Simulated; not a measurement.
# CH4FGaO2: rigid torsion scan, by script

Wanted for CH4FGaO2: a rigid torsion scan.

Program: the Python package of the program. The levels of theory stand in the script. These are calculated values, not measurements.

## 1. The system

Bond lengths: O1–C2 1.371 Å, C2–Ga3 2.144 Å, Ga3–O4 1.928 Å, Ga3–F5 1.622 Å, O1–H6 1.062 Å, C2–H7 1.083 Å, C2–H8 1.134 Å, O4–H9 1.006 Å. Angles: O1–C2–Ga3 127.0°, O1–C2–H7 110.9°, O1–C2–H8 106.2°, Ga3–C2–H7 120.6°, Ga3–C2–H8 67.5°, H7–C2–H8 110.6°, C2–O1–H6 103.5°, C2–Ga3–O4 98.8°, C2–Ga3–F5 87.5°, O4–Ga3–F5 77.1°, Ga3–O4–H9 109.6°.

No structure file is read: the coordinates are typed or built in the script.

## 2. Script

ch4fgao2.py

```python
"""Rigid torsion scan of CH4FGaO2."""

import dft as az
from ase import Atoms


def main() -> None:
    atoms = Atoms(["O", "C", "Ga", "O", "F", "H", "H", "H", "H"], positions=[
        (-0.3256, 0.9303, 1.8821),
        (-0.2106, 0.0462, 0.8407),
        (1.1288, 0.1831, -0.8276),
        (0.2427, -1.0461, -2.0197),
        (0.0192, 1.1186, -1.5513),
        (-0.6445, 1.8269, 1.4113),
        (-1.0521, -0.6349, 0.8182),
        (0.7564, -0.5207, 1.0123),
        (0.1742, -1.9496, -1.583),
    ])

    # start the scan from a relaxed geometry
    first = (
        az.Crystal.molecule_from_ase(atoms).calculation()
        .basis(gaussian="def2-SVP")
        .functional("pbe0")
        .relax(force_tolerance=0.02, max_steps=80)
    )
    atoms.positions = first.run().report["positions_ang"]

    start = atoms.get_dihedral(0, 1, 2, 3)
    energies = {}
    for turn in range(0, 360, 40):
        turned = atoms.copy()
        turned.set_dihedral(0, 1, 2, 3, start + turn, indices=[2, 3, 4, 8])
        calc = az.Crystal.molecule_from_ase(turned).calculation().basis(gaussian="def2-SVP").correlation("MP2")
        energies[round((start + turn) % 360)] = calc.run().report["free_energy_ev"]
    floor = min(energies.values())
    print("dihedral O0-C1-Ga2-O3 (deg)   E - E(min) (eV)")
    for angle, e in sorted(energies.items()):
        print(f"{angle:8d} {(e - floor):14.3f}  " + "#" * int(30 * (e - floor) / max(max(energies.values()) - floor, 1e-9)))


if __name__ == "__main__":
    main()
```

## 3. The input behind the calls

The engine receives this input (first run):

```yaml
crystal:
  periodic: [false, false, false]
  atoms:
    - { symbol: O, position_ang: [-0.3256, 0.9303, 1.8821] }
    - { symbol: C, position_ang: [-0.2106, 0.0462, 0.8407] }
    - { symbol: Ga, position_ang: [1.1288, 0.1831, -0.8276] }
    - { symbol: O, position_ang: [0.2427, -1.0461, -2.0197] }
    - { symbol: F, position_ang: [0.0192, 1.1186, -1.5513] }
    - { symbol: H, position_ang: [-0.6445, 1.8269, 1.4113] }
    - { symbol: H, position_ang: [-1.0521, -0.6349, 0.8182] }
    - { symbol: H, position_ang: [0.7564, -0.5207, 1.0123] }
    - { symbol: H, position_ang: [0.1742, -1.9496, -1.583] }
basis:
  gaussian:
    orbitals: def2-SVP
hamiltonian:
  xc: pbe0
relax:
  f_tol: 0.02
  max_steps: 80
```

## 4. Running it

Command:

```console
python ch4fgao2.py
```

What it wrote:

```text
dihedral O0-C1-Ga2-O3 (deg)   E - E(min) (eV)
      29          0.160  ####################
      69          0.165  #####################
     109          0.090  ###########
     149          0.000
     189          0.091  ###########
     229          0.193  #########################
     269          0.229  ##############################
     309          0.212  ###########################
     349          0.172  ######################
```

It took 2 min on 1 thread of Arm Neoverse V1, shared host; peak memory 0.33 GiB.

## 5. How the relaxation of run 0 went

Step by step:

```csv
step,E - E(step 1) (eV),largest force component (eV/Å)
1,0.0000,6.1080
2,-2.2674,3.0623
3,-3.7217,2.6124
4,-4.4408,1.7344
5,-4.7622,1.1553
6,-4.8938,0.4457
7,-4.9598,0.5145
8,-4.9771,0.2245
9,-4.9878,0.0821
10,-4.9944,0.1614
11,-4.9990,0.2306
12,-5.0012,0.1036
13,-5.0022,0.0282
14,-5.0025,0.0198
```

Step 1 is the start.

Before: Bond lengths: O1–C2 1.371 Å, C2–Ga3 2.144 Å, Ga3–O4 1.928 Å, Ga3–F5 1.622 Å, O1–H6 1.062 Å, C2–H7 1.083 Å, C2–H8 1.134 Å, O4–H9 1.006 Å. Angles: O1–C2–Ga3 127.0°, O1–C2–H7 110.9°, O1–C2–H8 106.2°, Ga3–C2–H7 120.6°, Ga3–C2–H8 67.5°, H7–C2–H8 110.6°, C2–O1–H6 103.5°, C2–Ga3–O4 98.8°, C2–Ga3–F5 87.5°, O4–Ga3–F5 77.1°, Ga3–O4–H9 109.6°.

After: Bond lengths: O1–C2 1.403 Å, C2–Ga3 1.978 Å, Ga3–O4 1.773 Å, Ga3–F5 1.762 Å, O1–H6 0.964 Å, C2–H7 1.109 Å, C2–H8 1.101 Å, O4–H9 0.962 Å. Angles: O1–C2–Ga3 109.5°, O1–C2–H7 113.1°, O1–C2–H8 108.1°, Ga3–C2–H7 109.4°, Ga3–C2–H8 110.4°, H7–C2–H8 106.3°, C2–O1–H6 108.5°, C2–Ga3–O4 138.5°, C2–Ga3–F5 109.7°, O4–Ga3–F5 111.8°, Ga3–O4–H9 115.0°.

Run 0 is this relaxation; the runs after it count from 1.

## 6. The runs side by side

From the records of these 9 runs:

```tsv
run	turn (°)	energy from run 1 (eV)	iterations in all	CPU time (s)
1	0	0.0000	12	2.4
2	40	0.0906	12	2.4
3	80	0.1932	12	2.5
4	120	0.2290	12	2.4
5	160	0.2118	12	2.4
6	200	0.1722	12	2.4
7	240	0.1599	12	2.6
8	280	0.1654	12	2.4
9	320	0.0896	12	2.6
```

## 7. What came out

| quantity | value |
| --- | --- |
| runs compared | 9 |
| range of energy | 0.229 eV |
| lowest point, turn (°) | 0 |

**Reading.** The lowest point is at 149° and the highest at 269°, 0.229 eV (22.1 kJ/mol) above it, with the rest of the molecule held. Run 0: After 13 moves the largest shift is 1.019 Å, of atom 3 (Ga). So large a move can change the bonding: the results belong to the relaxed structure. The scan is rigid and the energies are electronic, in a modest basis. With rigid groups the curve can differ much from the relaxed path, the start wasn't checked as a minimum of this torsion, and equivalent turns needn't return to the same energy. The start is relaxed with a density functional and scanned with the wavefunction method, so it isn't exactly that method's minimum.
